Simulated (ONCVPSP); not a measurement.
# Nickel: generating and testing an ONCV potential

Do these settings give a usable potential? It is generated, then checked for transferability, scattering, ghosts and hardness.

The numbers are computed with ONCVPSP 4.0.1.1 (patched build) (PBE, scalar-relativistic, spin-unpolarised reference atom).

## (1) The design

The settings as typed:

```
element                 : nickel (Ni, Z = 28)
type                    : optimised norm-conserving Vanderbilt (ONCV)
frozen core             : [Ne]
valence charge          : 18
reference configuration : 3s2 3p6 3d8 4s2
partial waves           : 3s+4s: rc 1.40 bohr, ncon 3, nbas 8, qcut 8.8 1/bohr, 2 projectors; 3p: rc 0.90 bohr, ncon 4, nbas 8, qcut 13.9 1/bohr, 2 projectors, debl 2.7 Ha; 3d: rc 1.50 bohr, ncon 4, nbas 9, qcut 10.2 1/bohr, 3 projectors, debl 2.4 Ha
local potential         : polynomial inside 0.85 bohr (lpopt 4, dvloc0 1 Ha)
core correction         : polynomial model core, fcfact 0.6
```

## (2) Generating the potential

The input, Ni.dat:

```
# ATOM AND REFERENCE CONFIGURATION
# atsym  z   nc   nv     iexc    psfile
  Ni 28.00    3    4        4      upf
#
#   n    l    f
    1    0    2.00
    2    0    2.00
    2    1    6.00
    3    0    2.00
    3    1    6.00
    3    2    8.00
    4    0    2.00
#
# PSEUDOPOTENTIAL AND OPTIMIZATION
# lmax
    2
#
#   l,   rc,      ep,       ncon, nbas, qcut
    0    1.40    0.00    3    8    8.80
    1    0.90    0.00    4    8   13.90
    2    1.50    0.00    4    9   10.20
#
# LOCAL POTENTIAL
# lloc, lpopt,  rc(5),   dvloc0
    4    4    0.85    1.00
#
# VANDERBILT-KLEINMAN-BYLANDER PROJECTORs
# l, nproj, debl
    0    2    2.70
    1    2    2.70
    2    3    2.40
#
# MODEL CORE CHARGE
# icmod, fcfact, rcfact
    1    0.60    0.00
#
# LOG DERIVATIVE ANALYSIS
# epsh1, epsh2, depsh
   -6.00    5.00    0.04
#
# OUTPUT GRID
# rlmax, drl
    6.00    0.01
#
# TEST CONFIGURATIONS
# ncnf
    4
# nvcnf
#   n    l    f
    4
    3    0    2.00
    3    1    6.00
    3    2    8.00
    4    0    1.00
#
    4
    3    0    2.00
    3    1    6.00
    3    2    8.00
    4    0    0.00
#
    4
    3    0    2.00
    3    1    6.00
    3    2    7.00
    4    0    0.00
#
    4
    3    0    2.00
    3    1    6.00
    3    2    9.00
    4    0    1.00
#
```

On the command line:

```console
oncvpsp.x < Ni.dat > Ni.out
```

Output in Ni.out (without the consistency checks and plot data):

```text
ONCVPSP  (Optimized Norm-Conservinng Vanderbilt PSeudopotential)
scalar-relativistic version 4.0.1.1, modified

#   n    l    f        energy (Ha)
    1    0    2.00    -3.0179302E+02
    2    0    2.00    -3.6081658E+01
    2    1    6.00    -3.1041524E+01
    3    0    2.00    -4.0813551E+00
    3    1    6.00    -2.6234603E+00
    3    2    8.00    -3.2611809E-01
    4    0    2.00    -2.0737762E-01

Reference configufation results
  iterations    31
  all-electron total energy (Ha)   -1.52053716D+03

Begin loop to  construct optimized pseudo wave functions
and semi-local pseudopoentials for all angular momenta

Calculating optimized projector #   1

 for l=   0

    Fraction of norm inside rc  0.975688
    Optimizing pswf for qcut=   8.79 a_B^-1,  ecut=  38.64 Ha
    Residual kinetic energy error=  3.63D-07 Ha

    Energy error per electron        Cutoff
         Ha          eV             Ha
         0.01000     0.27211       11.68
         0.00100     0.02721       14.91
         0.00010     0.00272       24.04
         0.00001     0.00027       31.27

Calculating optimized projector #   2

 for l=   0

    Fraction of norm inside rc  0.060351
    Optimizing pswf for qcut=   8.79 a_B^-1,  ecut=  38.64 Ha
    Residual kinetic energy error=  7.38D-07 Ha

    Energy error per electron        Cutoff
         Ha          eV             Ha
         0.01000     0.27211        8.30
         0.00100     0.02721       12.00
         0.00010     0.00272       25.70
         0.00001     0.00027       32.42

   Wellstate for l =  1  n =  4
     eigenvalue =   0.0765
     asymptotic potential =   0.5765
     half-point radius =  4.9145

Calculating optimized projector #   1

 for l=   1

    Fraction of norm inside rc  0.702896
    Optimizing pswf for qcut=  13.88 a_B^-1,  ecut=  96.36 Ha
    Residual kinetic energy error=  3.83D-06 Ha

    Energy error per electron        Cutoff
         Ha          eV             Ha
         0.01000     0.27211       30.54
         0.00100     0.02721       55.63
         0.00010     0.00272       77.18
         0.00001     0.00027       90.19

Calculating optimized projector #   2

 for l=   1

    Fraction of norm inside rc  0.027009
    Optimizing pswf for qcut=  13.88 a_B^-1,  ecut=  96.36 Ha
    Residual kinetic energy error=  4.55D-07 Ha

    Energy error per electron        Cutoff
         Ha          eV             Ha
         0.01000     0.27211       21.53
         0.00100     0.02721       30.62
         0.00010     0.00272       54.25
         0.00001     0.00027       78.65

   Wellstate for l =  2  n =  5
     eigenvalue =   2.0739
     asymptotic potential =   2.5739
     half-point radius =  3.4918

   Wellstate for l =  2  n =  6
     eigenvalue =   4.4739
     asymptotic potential =   4.9739
     half-point radius =  3.1992

Calculating optimized projector #   1

 for l=   2

    Fraction of norm inside rc  0.835863
    Optimizing pswf for qcut=  10.21 a_B^-1,  ecut=  52.16 Ha
    Residual kinetic energy error=  1.11D-05 Ha

    Energy error per electron        Cutoff
         Ha          eV             Ha
         0.01000     0.27211       36.74
         0.00100     0.02721       42.84
         0.00010     0.00272       47.59
         0.00001     0.00027       54.41

Calculating optimized projector #   2

 for l=   2

    Fraction of norm inside rc  0.102039
    Optimizing pswf for qcut=  10.21 a_B^-1,  ecut=  52.16 Ha
    Residual kinetic energy error=  4.42D-05 Ha

    Energy error per electron        Cutoff
         Ha          eV             Ha
         0.01000     0.27211       36.70
         0.00100     0.02721       44.18
         0.00010     0.00272       50.00
         0.00001     0.00027       92.27

Calculating optimized projector #   3

 for l=   2

    Fraction of norm inside rc  0.125023
    Optimizing pswf for qcut=  10.21 a_B^-1,  ecut=  52.16 Ha
    Residual kinetic energy error=  2.83D-04 Ha

    Energy error per electron        Cutoff
         Ha          eV             Ha
         0.01000     0.27211       41.27
         0.00100     0.02721       48.64
         0.00010     0.00272       59.78
         0.00001     0.00027      108.41

Construct Vanderbilt / Kleinmman-Bylander projectors

B matrix Hermiticity error, ll=   0
   1   2    4.1052E-04

  Orthonormal projector coefficients  7.1496E+00  1.8528E+00

B matrix Hermiticity error, ll=   1
   1   2    2.7354E-04

  Orthonormal projector coefficients  2.3654E+00 -6.1898E-01

B matrix Hermiticity error, ll=   2
   1   2   -2.2635E-04
   1   3    3.3290E-04
   2   3    1.3354E-04

  Orthonormal projector coefficients -1.0112E+01 -5.3569E+00 -1.5890E+00

Model core correction analysis
  based on d2Exc/dn_idn_j

d2excae - all-electron derivatives

   -4.364314D-02   -4.042742D-02   -2.909716D-02   -1.575427D-03
   -4.044560D-02   -3.874196D-02   -2.849732D-02   -1.556891D-03
   -2.923992D-02   -2.866339D-02   -2.476245D-02   -1.531488D-03
   -1.833277D-03   -1.928075D-03   -2.092281D-03   -4.453770D-04

d2excps - pseudofunction derivatives with no core correction

   -5.867043D-02   -4.265968D-02   -2.740316D-02   -2.751790D-03
   -4.267959D-02   -4.066888D-02   -2.950754D-02   -1.746594D-03
   -2.754546D-02   -2.967348D-02   -2.613042D-02   -1.236025D-03
   -3.010744D-03   -2.117740D-03   -1.796793D-03   -4.904669D-04

rms 2nd derivative error    3.970029E-03

Polynomial model core charge

d2excps - pseudofunction derivatives with core correction

   -4.044949D-02   -3.821505D-02   -2.683215D-02   -1.608494D-03
   -3.823301D-02   -3.872325D-02   -2.927899D-02   -1.474053D-03
   -2.697451D-02   -2.944487D-02   -2.627440D-02   -1.193737D-03
   -1.866277D-03   -1.845179D-03   -1.754503D-03   -4.189025D-04

rms 2nd derivative error    1.457840E-03

Pseudoatom total energy -165.812223

Diagnostic tests using Vanderbilt-Kleinman-Bylander pseudopotentials
  1 or more projectors used as specified by nproj input data

   l    rcore       rmatch      e in        delta e   norm test  slope test

   0   1.4009017   1.4434361  -4.0813551   0.0000105   1.0002337   1.0002079
   0   1.4009017   1.4434361  -0.2073776   0.0000062   1.0000444   1.0000173

   1   0.9052219   0.9327064  -2.6234603  -0.0000333   1.0002026   1.0002600
   1   0.9052219   0.9327064   0.0765397   0.0000286   1.0004329   1.0004329

   2   1.5051626   1.5508626  -0.3261181  -0.0000036   1.0001293   1.0001382
   2   1.5051626   1.5508626   2.0738819   0.0000431   1.0002204   1.0002204
   2   1.5051626   1.5508626   4.4738819   0.0000646   1.0003157   1.0003157

 Testing for bound ghosts
   n   l    E NL Schr. Eq   E Basis Diag.   E Cutoff

   1   0       -4.081345       -4.081348    134.93
   2   0       -0.207371       -0.116213    134.93

   2   1       -2.623494       -2.621918    369.13

   3   2       -0.326122       -0.324702    244.82

 Testing for highly-localized positive-energy ghosts
       l    <radius>/rc     E Basis Diag.   E Cutoff

Test configuration 0

   n   l     f        eae           eps        diff
   1   0  2.0000 -301.79302479
   2   0  2.0000  -36.08165790
   2   1  6.0000  -31.04152425
   3   0  2.0000   -4.08135507   -4.08134455    1.05D-05
   3   1  6.0000   -2.62346029   -2.62349359   -3.33D-05
   3   2  8.0000   -0.32611809   -0.32612166   -3.56D-06
   4   0  2.0000   -0.20737762   -0.20737142    6.20D-06

    Total energies and differences
      AE_ref= -1.52053716D+03  AE_tst= -1.52053716D+03  dif=  0.00D+00
      PS_ref= -1.65812223D+02  PS_tst= -1.65812223D+02  dif= -1.40D-11
      PSP excitation error=  1.40D-11

Test configuration 1

   n   l     f        eae           eps        diff
   1   0  2.0000 -302.12970706
   2   0  2.0000  -36.41105929
   2   1  6.0000  -31.37153017
   3   0  2.0000   -4.41610021   -4.41707403   -9.74D-04
   3   1  6.0000   -2.95872329   -2.95907950   -3.56D-04
   3   2  8.0000   -0.65871516   -0.65935362   -6.38D-04
   4   0  1.0000   -0.48450941   -0.48437969    1.30D-04

    Total energies and differences
      AE_ref= -1.52053716D+03  AE_tst= -1.52019455D+03  dif=  3.43D-01
      PS_ref= -1.65812223D+02  PS_tst= -1.65469638D+02  dif=  3.43D-01
      PSP excitation error=  2.63D-05

Test configuration 2

   n   l     f        eae           eps        diff
   1   0  2.0000 -302.52322818
   2   0  2.0000  -36.79354193
   2   1  6.0000  -31.75492161
   3   0  2.0000   -4.80484065   -4.80778998   -2.95D-03
   3   1  6.0000   -3.34774717   -3.34893007   -1.18D-03
   3   2  8.0000   -1.04241554   -1.04413628   -1.72D-03

    Total energies and differences
      AE_ref= -1.52053716D+03  AE_tst= -1.51955692D+03  dif=  9.80D-01
      PS_ref= -1.65812223D+02  PS_tst= -1.64832143D+02  dif=  9.80D-01
      PSP excitation error=  1.62D-04

Test configuration 3

   n   l     f        eae           eps        diff
   1   0  2.0000 -303.27509033
   2   0  2.0000  -37.56643301
   2   1  6.0000  -32.52586860
   3   0  2.0000   -5.53382286   -5.53578391   -1.96D-03
   3   1  6.0000   -4.06840434   -4.06825766    1.47D-04
   3   2  7.0000   -1.72953876   -1.72479636    4.74D-03

    Total energies and differences
      AE_ref= -1.52053716D+03  AE_tst= -1.51818005D+03  dif=  2.36D+00
      PS_ref= -1.65812223D+02  PS_tst= -1.63455872D+02  dif=  2.36D+00
      PSP excitation error=  7.63D-04

Test configuration 4

   n   l     f        eae           eps        diff
   1   0  2.0000 -301.61056432
   2   0  2.0000  -35.87778085
   2   1  6.0000  -30.83974589
   3   0  2.0000   -3.89575397   -3.89666399   -9.10D-04
   3   1  6.0000   -2.44273859   -2.44212155    6.17D-04
   3   2  9.0000   -0.17070397   -0.17150229   -7.98D-04
   4   0  1.0000   -0.16510629   -0.16441883    6.87D-04

    Total energies and differences
      AE_ref= -1.52053716D+03  AE_tst= -1.52059584D+03  dif= -5.87D-02
      PS_ref= -1.65812223D+02  PS_tst= -1.65871871D+02  dif= -5.96D-02
      PSP excitation error=  9.74D-04
```

It took 5.4 s on 1 thread of Neoverse-V1, shared host.

All-electron and pseudo partial waves u(r) = r·R(r), from the program's wave files:

```csv
r (bohr),3d AE,3d PS,3s AE,3s PS
0.075,0.0489,0.0050,-0.0593,0.2324
0.150,0.2172,0.0375,-0.6698,0.4546
0.225,0.4330,0.1169,-0.5160,0.6572
0.300,0.6322,0.2489,-0.0002,0.8319
0.375,0.7873,0.4239,0.5334,0.9723
0.450,0.8935,0.6202,0.9378,1.0744
0.525,0.9548,0.8097,1.1815,1.1362
0.600,0.9799,0.9659,1.2873,1.1590
0.675,0.9780,1.0693,1.2907,1.1455
0.750,0.9573,1.1131,1.2280,1.1010
0.825,0.9245,1.1017,1.1274,1.0320
0.900,0.8842,1.0481,1.0090,0.9455
0.975,0.8399,0.9695,0.8863,0.8486
1.050,0.7939,0.8825,0.7676,0.7478
1.125,0.7479,0.7993,0.6575,0.6487
1.200,0.7027,0.7272,0.5584,0.5553
1.275,0.6591,0.6678,0.4710,0.4702
1.350,0.6174,0.6193,0.3950,0.3949
1.425,0.5779,0.5780,0.3297,0.3297
1.500,0.5407,0.5406,0.2743,0.2742
1.575,0.5057,0.5056,0.2274,0.2273
1.650,0.4729,0.4728,0.1880,0.1880
1.725,0.4422,0.4422,0.1551,0.1550
1.800,0.4136,0.4135,0.1277,0.1277
1.875,0.3869,0.3868,0.1050,0.1049
1.950,0.3619,0.3619,0.0861,0.0861
```

Densities times 4π (e/bohr³); a dash where the program caps the true core:

```csv
r (bohr),pseudo valence,true core,model core
0.075,22.42,–,632.8
0.225,34.57,599.2,372.2
0.375,50.8,59.33,59.23
0.525,56.1,4.594,4.594
0.675,45.28,0.3328,0.3328
0.825,28.07,0.02383,0.02383
0.975,14.65,0.001718,0.001718
1.125,7.196,0.0001262,0.0001262
1.275,3.71,9.468e-06,9.468e-06
1.425,2.111,7.15e-07,7.15e-07
1.575,1.306,7.104e-08,7.104e-08
1.725,0.8642,0,0
1.875,0.6053,0,0
```

## (3) Transferability, from the output's test configurations

Excitation and ionisation energies from 3s2 3p6 3d8 4s2, with the error of the potential.

| valence configuration | charge | ΔE all-electron (eV) | error AE − PS (meV) |
| --- | --- | --- | --- |
| 3s2 3p6 3d8 4s1 | +1 | 9.323 | +0.7 |
| 3s2 3p6 3d8 4s0 | +2 | 26.674 | +4.4 |
| 3s2 3p6 3d7 4s0 | +3 | 64.140 | +21 |
| 3s2 3p6 3d9 4s1 | 0 | -1.597 | +27 |

## (4) Does it scatter like the atom?

Taken from the files of the generation run. The phase is arctan(r·R′/R) of the radial function R, unwrapped, with energies in Ha. A pole is an energy at which the radial function vanishes at the test radius. The pseudo phase is shifted by a multiple of π to meet the all-electron one at the reference energy. Levels narrower than the energy grid can be missing from the poles. The last column is the largest difference on the grid between −0.5 and +0.5 Ha.

```tsv
channel	radius (bohr)	reference (Ha)	poles AE	poles PS	window around the reference with phases within 0.05 rad (Ha)	largest difference near zero (rad)
s	1.42	-0.21	-3.79	-3.79	the whole range	0.000
p	0.92	-2.62	1.29	1.29	the whole range	0.000
d	1.52	-0.33	0.15	0.15	the whole range	0.000
```

Phases (rad) along the scan:

```csv
E (Ha),s AE,s PS,d AE,d PS
-5.96,1.199,1.199,1.339,1.339
-5.40,1.106,1.106,1.325,1.325
-4.84,0.811,0.811,1.307,1.307
-4.28,-0.976,-0.976,1.286,1.286
-3.72,-1.599,-1.599,1.258,1.258
-3.16,-1.746,-1.746,1.220,1.220
-2.60,-1.833,-1.833,1.166,1.166
-2.04,-1.910,-1.910,1.076,1.076
-1.48,-1.998,-1.998,0.890,0.890
-0.92,-2.117,-2.117,0.267,0.267
-0.36,-2.301,-2.301,-1.120,-1.120
0.20,-2.613,-2.613,-1.594,-1.594
0.76,-3.120,-3.120,-1.809,-1.809
1.32,-3.674,-3.675,-2.017,-2.017
1.88,-4.045,-4.047,-2.351,-2.351
2.44,-4.259,-4.261,-3.027,-3.027
3.00,-4.389,-4.391,-3.804,-3.804
3.56,-4.474,-4.477,-4.200,-4.200
4.12,-4.535,-4.539,-4.388,-4.388
4.68,-4.582,-4.586,-4.496,-4.496
```

## (5) Plane-wave cutoff and ghosts

Read off the output, the cutoffs (Ha) at which the residual kinetic energy of the hardest occupied pseudo-wave falls to 1 and 0.1 mHa per electron: 56 Ha and 77 Ha.

The program's own ghost test: no bound ghost flagged; no localised positive-energy state flagged.

Cutoff (Ha) at which the first wave of each channel reaches a given error (Ha per electron):

```csv
error,s,p,d
1.0e-02,11.7,30.5,36.7
3.2e-03,13.4,35.0,40.1
1.0e-03,14.9,55.6,42.8
3.2e-04,16.9,68.3,45.5
1.0e-04,24.0,77.2,47.6
3.2e-05,28.5,84.1,49.8
1.0e-05,31.3,90.2,54.4
```

## (6) Outcome

| quantity | value |
| --- | --- |
| cutoffs for 1 and 0.1 mHa per electron, occupied waves | 56 Ha and 77 Ha |
| bound ghosts | none found |
| GHOST(+) flags | none at low energy |
| largest test error (AE − PS) | +27 meV, for 3s2 3p6 3d9 4s1 |
| largest phase difference near zero energy, channels read | 0.000 rad |
| rms error of d²Exc/dn², without and with the model core | 3.97 and 1.46 mHa |

What this shows: By total energies transferability is fair: the largest error is 27 meV on 1.6 eV, for 3s2 3p6 3d9 4s1. The potential is hard: the looser tolerance needs 56 Ha. At the looser tolerance the 3p wave is the slowest; 3d needs 43 Ha. The program's ghost test flags no bound state. Near zero energy the phases of the channels with partial waves agree within 0.001 rad. These are tests on the free atom; a crystal test is still owed.
